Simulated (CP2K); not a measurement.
# C2H5AlF (SMILES [CH2][Al]([CH3])[F]) at AM1

Aim: the energy change on altering one bond length of C2H5AlF at AM1, from 2 runs. 

The results are computed with CP2K 2026.2.

### 1 The system as given

C2H5AlF: 9 atoms, total charge 0, spin state doublet. As SMILES, `[CH2][Al]([CH3])[F]`. The shape is that of a PBE0-D4/def2-TZVP optimisation. This is one conformer, not always the lowest.

Bond lengths: C1–Al2 1.918 Å, Al2–C3 1.939 Å, Al2–F4 1.657 Å, C1–H5 1.088 Å, C1–H6 1.089 Å, C3–H7 1.094 Å, C3–H8 1.094 Å, C3–H9 1.093 Å. Some angles: C1–Al2–C3 125.9°, C1–Al2–F4 116.2°, C3–Al2–F4 117.9°, Al2–C1–H5 124.0°, Al2–C1–H6 123.9°, Al2–C3–H7 111.0°, Al2–C3–H8 110.9°, Al2–C3–H9 112.4°, H5–C1–H6 112.2°, H7–C3–H8 106.5°.

### 2 The energy at AM1

gas.inp

```
&force_eval
   method QS
   &dft
      multiplicity 2
      uks T
      &qs
         method AM1
         eps_default 1.0E-10
         &se
            &coulomb
               cutoff [angstrom] 50
               rc_range [angstrom] 0
            &end coulomb
            &exchange
               cutoff [angstrom] 50
               rc_range [angstrom] 0
            &end exchange
         &end se
      &end qs
      &poisson
         periodic NONE
         poisson_solver ANALYTIC
      &end poisson
      &scf
         scf_guess ATOMIC
         eps_scf 1.0E-06
         max_scf 80
         added_mos 2
         &diagonalization
            algorithm STANDARD
         &end diagonalization
         &mixing
            method DIRECT_P_MIXING
            alpha 0.4
         &end mixing
      &end scf
      &print
         &moments
            periodic F
            reference COM
            max_moment 1
         &end moments
         &mo ON
            energies T
            occupation_numbers T
            ndigits 6
            &each
               qs_scf 0
            &end each
            add_last NUMERIC
         &end mo
         &hirshfeld OFF
         &end hirshfeld
      &end print
   &end dft
   &subsys
      &cell
         abc 12.7 14.2 13.8
         periodic NONE
      &end cell
      &coord
         C      5.401400     8.439000     6.120500
         Al     5.975000     6.622800     6.344000
         C      6.694900     5.849200     7.969800
         F      5.834600     5.642100     5.015800
         H      5.001000     8.840700     5.191700
         H      5.438800     9.188300     6.909500
         H      6.078500     5.011700     8.311100
         H      7.699000     5.448100     7.800600
         H      6.755700     6.575200     8.784200
      &end coord
   &end subsys
&end force_eval

&global
   project_name gas
   run_type ENERGY
   print_level MEDIUM
&end global
```

Started as:

```bash
$ OMP_NUM_THREADS=1 cp2k.psmp gas.inp > gas.out
```

Log:

```text
CP2K| version string:                                       CP2K version 2026.2
[...]
 GLOBAL| Method name                                                        CP2K
[...]
 GLOBAL| Run type                                                         ENERGY
[...]
                             - Atoms:                                          9
[...]
                             - Spherical basis functions:                     21
[...]
 Number of electrons:                                                         12
[...]
     1 P_Mix/Diag. 0.40E+00    0.0     0.41813834       -26.2717079804 -2.63E+01
[...]
    16 DIIS/Diag.  0.26E-06    0.0     0.00000079       -31.6234235012 -2.22E-11
  *** SCF run converged in    16 steps ***
  Core-core repulsion energy [eV]:                           1136.69911455314491
  Core Hamiltonian energy [eV]:                             -1398.08967451271428
  Two-electron integral energy [eV]:                        -1198.25311157930901
  Electronic energy [eV]:                                   -1997.21623030236879
  Total energy [eV]:                                         -860.51711574922376
  Atomic reference energy [eV]:                               857.70904551010335
  Heat of formation [kcal/mol]:                               -64.75564319514433
[...]
 SE_DIPOLE| Moment [Debye]         -0.16211153      -0.72559690      -1.17252813
 SE_DIPOLE| Derivative [a.u.]       0.00000000       0.00000000       0.00000000
 ENERGY| Total FORCE_EVAL ( QS ) energy [hartree]            -31.623423501186295
[...]
```

Wall time 1.7 s (1 thread of AMD EPYC 7R43 (Zen 3), shared host); peak memory 0.18 GiB.

### 3 The distorted shape at the same level

mol.inp

```
&GLOBAL
   PROJECT mol
   RUN_TYPE ENERGY
   PRINT_LEVEL MEDIUM
&END

&FORCE_EVAL
   METHOD QS
   &DFT
      CHARGE 0
      MULTIPLICITY 2
      SPIN_POLARIZED T
      &QS
         METHOD AM1
         EPS_DEFAULT 1.0E-10
         &SE
            &COULOMB
               CUTOFF [angstrom] 50
               RC_RANGE [angstrom] 0
            &END
            &EXCHANGE
               CUTOFF [angstrom] 50
               RC_RANGE [angstrom] 0
            &END
         &END
      &END
      &POISSON
         PERIODIC NONE
         POISSON_SOLVER ANALYTIC
      &END
      &SCF
         SCF_GUESS ATOMIC
         EPS_SCF 1.0E-06
         MAX_SCF 80
         ADDED_MOS 2
         &DIAGONALIZATION
            ALGORITHM STANDARD
         &END
         &MIXING
            METHOD DIRECT_P_MIXING
            ALPHA 0.4
         &END
      &END
      &PRINT
         &MOMENTS
            PERIODIC F
            REFERENCE COM
            MAX_MOMENT 1
         &END
         &MO ON
            ENERGIES T
            OCCUPATION_NUMBERS T
            NDIGITS 6
            &EACH
               QS_SCF 0
            &END
            ADD_LAST NUMERIC
         &END
         &HIRSHFELD OFF
         &END
      &END
   &END
   &SUBSYS
      &CELL
         ABC [angstrom] 12.7 14.2 14
         PERIODIC NONE
      &END
      &COORD
         C      5.401400     8.439000     6.353327
         Al     5.975000     6.622800     6.576827
         C      6.694900     5.849200     8.202627
         F      5.806518     5.445949     4.982973
         H      5.001000     8.840700     5.424527
         H      5.438800     9.188300     7.142327
         H      6.078500     5.011700     8.543927
         H      7.699000     5.448100     8.033427
         H      6.755700     6.575200     9.017027
      &END
   &END
&END
```

Started as:

```bash
$ OMP_NUM_THREADS=1 cp2k.psmp -i mol.inp -o mol.out
```

Log:

```text
CP2K| version string:                                       CP2K version 2026.2
[...]
 GLOBAL| Method name                                                        CP2K
[...]
 GLOBAL| Run type                                                         ENERGY
[...]
                             - Atoms:                                          9
[...]
                             - Spherical basis functions:                     21
[...]
 Number of electrons:                                                         12
[...]
     1 P_Mix/Diag. 0.40E+00    0.0     0.41851582       -26.3566324362 -2.64E+01
[...]
    18 DIIS/Diag.  0.19E-06    0.0     0.00000046       -31.5349444562 -5.19E-12
  *** SCF run converged in    18 steps ***
  Core-core repulsion energy [eV]:                           1090.76296474967671
  Core Hamiltonian energy [eV]:                             -1396.73722314755537
  Two-electron integral energy [eV]:                        -1104.27044018989704
  Electronic energy [eV]:                                   -1948.87244324250400
  Total energy [eV]:                                         -858.10947849282718
  Atomic reference energy [eV]:                               857.70904551010335
  Heat of formation [kcal/mol]:                                -9.23420468319765
[...]
 SE_DIPOLE| Moment [Debye]         -0.26830004      -1.56836294      -2.26753761
 SE_DIPOLE| Derivative [a.u.]       0.00000000       0.00000000       0.00000000
 ENERGY| Total FORCE_EVAL ( QS ) energy [hartree]            -31.534944456199526
[...]
```

It took 1.7 s on 1 thread of AMD EPYC 7R43 (Zen 3), shared host; peak memory 0.18 GiB.

### 4 What came out

At AM1:

| quantity | value |
| --- | --- |
| first shape: total energy | -31.62342 Eh |
| first shape: dipole moment | 1.39 D |
| first shape: HOMO energy (highest over α and β) | -9.91 eV |
| first shape: LUMO energy (lowest over α and β) | -0.80 eV |
| first shape: heat of formation | -64.8 kcal/mol |
| distorted shape: total energy | -31.53494 Eh |
| distorted shape: dipole moment | 2.77 D |
| distorted shape: HOMO energy (highest over α and β) | -10.14 eV |
| distorted shape: LUMO energy (lowest over α and β) | -1.27 eV |
| distorted shape: heat of formation | -9.2 kcal/mol |
| energy change with the Al2–F4 bond stretched from 1.657 to 1.988 Å | 2.408 eV |

In words: With the Al2–F4 bond stretched from 1.657 to 1.988 Å the energy rises by 2.41 eV (232 kJ/mol). The first shape isn't relaxed at this level, so the change isn't measured from a minimum.
